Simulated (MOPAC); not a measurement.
**ZnNH2Br (SMILES [NH2][Zn][Br]) at PM6-D3H4X**

What is the vertical ionisation energy of ZnNH2Br at PM6-D3H4X? 

The results are computed with MOPAC 23.2.5.

4 further runs of the same task are left out: 4 set aside as unsound or not needed.

## Step 1: The structure to begin with

The species is ZnNH2Br (5 atoms), meant as a singlet with charge 0. SMILES: `[NH2][Zn][Br]`. The shape was relaxed beforehand at PM6-D3H4X.

Bond lengths: N1–Zn2 1.722 Å, Zn2–Br3 2.151 Å, N1–H4 1.021 Å, N1–H5 1.021 Å. Angles: N1–Zn2–Br3 180.0°, Zn2–N1–H4 124.2°, Zn2–N1–H5 124.2°, H4–N1–H5 111.6°.

## Step 2: Vibrational wavenumbers at PM6-D3H4X

The input, calc.mop:

```
PM6-D3H4X THERMO FORCE SINGLET AUX(PRECISION=9) THREADS=1
BrH2NZn frequencies

N -0.499691 1 0.613360 1 -0.354700 1
Zn 0.607020 1 -0.547164 1 0.272017 1
Br 1.989073 1 -1.996979 1 1.055409 1
H -0.955402 1 0.537871 1 -1.264917 1
H -0.781192 1 1.461761 1 0.138126 1
```

Command:

```console
$ mopac calc.mop
```

calc.out:

```text
MOPAC v23.2.5
PM6-D3H4X CALCULATION RESULTS
[...]
           Empirical Formula: H2 N Zn Br  =     5 atoms
      MOLECULAR POINT GROUP   :   C2v
[...]
 DIPOLE           X         Y         Z       TOTAL
 POINT-CHG.    -1.103    -0.000     0.000     1.103
 HYBRID        -0.176    -0.000     0.000     0.176
 SUM           -1.279    -0.000     0.000     1.279
          GRADIENT NORM =   0.03058
[...]
          ZERO POINT ENERGY      13.711 KCAL/MOL
[...]
 FREQUENCY           103.63         N 1 -- Zn2         +45.9% (100.0%)      0.0%
[...]
 FREQUENCY           131.91         N 1 -- Zn2         +37.1% (404.7%)      0.0%
[...]
 FREQUENCY           841.40         N 1 -- H 4         +46.6% (105.4%)      9.3%
[...]
 FREQUENCY          1654.84         N 1 -- H 4         +48.6% ( 59.0%)      3.9%
[...]
 FREQUENCY          2774.24         N 1 -- H 4         +49.7% ( 73.1%)     98.2%
[...]
 FREQUENCY          2910.68         N 1 -- H 5         +49.9% ( 68.1%)     99.1%
[...]
   TEMP. (K)   PARTITION FUNCTION   H.O.F.    ENTHALPY  HEAT CAPACITY ENTROPY
                                   KCAL/MOL   CAL/MOLE    CAL/K/MOL  CAL/K/MOL
 298.00  VIB.     0.1168D+02                  1607.5689     8.8936    10.2789
         ROT.     0.1352D+05                   888.2803     2.9808    21.8833
         INT.     0.1579D+06                  2495.8492    11.8744    32.1622
         TRA.     0.1981D+28                  1480.4672     4.9680    41.1410
         TOT.                        3.150    3976.3164    16.8424    73.3032
 200.00  VIB.     0.4539D+01                   808.4373     7.3167     7.0480
         ROT.     0.7435D+04                   596.1613     2.9808    20.6946
[...]
           FORCE CONSTANT IN CARTESIAN COORDINATES (Millidynes/A)
    ATOM   CHEMICAL       X               Y               Z
   NUMBER   SYMBOL  FORCE CONSTANT  FORCE CONSTANT  FORCE CONSTANT
      1       N        6.045597        1.406423        4.651825
      2      Zn        5.094487        0.297859        0.516209
      3      Br        1.190272        0.056118        0.061092
      4       H        2.027885        0.787888        2.696951
      5       H        2.028592        0.787189        2.696944
[...]
 * JOB ENDED NORMALLY *
[...]
```

Wall time 0.08 s (1 thread of AMD EPYC 9R14 (Zen 4), shared host).

## Step 3: The doublet cation: the energy at PM6-D3H4X

The input, run.mop:

```
charge=1 disp uhf doublet 1scf pm6-d3h4x threads=1 aux(precision=6)
BrH2NZn charge 1

N     -0.499691 1     0.613360 1    -0.354700 1
Zn     0.607020 1    -0.547164 1     0.272017 1
Br     1.989073 1    -1.996979 1     1.055409 1
H     -0.955402 1     0.537871 1    -1.264917 1
H     -0.781192 1     1.461761 1     0.138126 1
```

Command:

```console
$ mopac run.mop
```

run.out:

```text
MOPAC v23.2.5
PM6-D3H4X CALCULATION RESULTS
[...]
           Empirical Formula: H2 N Zn Br  =     5 atoms
      MOLECULAR POINT GROUP   :   C2v
[...]
     SCF FIELD WAS ACHIEVED
[...]
                              SUM =        200.57576 KCAL/MOL = FINAL HEAT OF FORMATION
          TOTAL ENERGY            =       -455.13674 EV
          ELECTRONIC ENERGY       =       -904.01366 EV
          CORE-CORE REPULSION     =        448.87692 EV
          COSMO AREA              =         99.17 SQUARE ANGSTROMS
          COSMO VOLUME            =         76.65 CUBIC ANGSTROMS
          IONIZATION POTENTIAL    =         15.436856 EV
          ALPHA SOMO LUMO (EV)    =        -15.514 -6.364
          BETA  SOMO LUMO (EV)    =        -15.437 -8.172
          NO. OF ALPHA ELECTRONS  =          8
          NO. OF BETA  ELECTRONS  =          7
          MOLECULAR WEIGHT        =        161.3065         POINT GROUP:  C2v
[...]
                             CARTESIAN COORDINATES
   1    N       -0.499691000     0.613360000    -0.354700000
   2   Zn        0.607020000    -0.547164000     0.272017000
   3   Br        1.989073000    -1.996979000     1.055409000
   4    H       -0.955402000     0.537871000    -1.264917000
   5    H       -0.781192000     1.461761000     0.138126000
           Empirical Formula: H2 N Zn Br  =     5 atoms
      MOLECULAR POINT GROUP   :   C2v
[...]
              NET ATOMIC CHARGES AND DIPOLE CONTRIBUTIONS
  ATOM NO.   TYPE          CHARGE      No. of ELECS.   s-Pop       p-Pop       d-Pop
    1          N           0.065962        4.9340     1.44591     3.48813
    2         Zn           0.249827        1.7502     1.08614     0.66404
    3         Br           0.150163        6.8498     1.95911     4.88912     0.00161
    4          H           0.267018        0.7330     0.73298
    5          H           0.267029        0.7330     0.73297
 DIPOLE           X         Y         Z       TOTAL
 POINT-CHG.    -5.876     6.163    -3.329     9.143
 HYBRID        -0.470     0.493    -0.266     0.731
 SUM           -6.346     6.656    -3.595     9.874
[...]
                    (S**2)  =    0.781534
[...]
 * JOB ENDED NORMALLY *
[...]
```

Wall time 0.04 s (1 thread of AMD EPYC 9R14 (Zen 4), shared host).

## Step 4: Summary of results

Level: PM6-D3H4X.

| quantity | value |
| --- | --- |
| run 2, PM6-D3H4X: heat of formation | 3.2 kcal/mol |
| run 2, PM6-D3H4X: lowest harmonic wavenumber | 104 cm⁻¹ |
| run 2, PM6-D3H4X: highest harmonic wavenumber | 2911 cm⁻¹ |
| run 2, PM6-D3H4X: zero-point energy | 57.4 kJ/mol |
| doublet cation: total energy | -16.72597 Eh |
| doublet cation: HOMO energy (over α and β) | -15.44 eV |
| doublet cation: LUMO energy (over α and β) | -8.17 eV |
| doublet cation: dispersion energy | 0.96 kJ/mol |
| doublet cation: heat of formation | 200.6 kcal/mol |
| doublet cation: ⟨S²⟩ | 0.782 |
| vertical ionisation energy (to the doublet cation) | 8.561 eV |

In words: Removing an electron at fixed nuclei costs 8.56 eV (826 kJ/mol). All 9 modes (run 2, PM6-D3H4X) are real, so the shape is a minimum at this level.
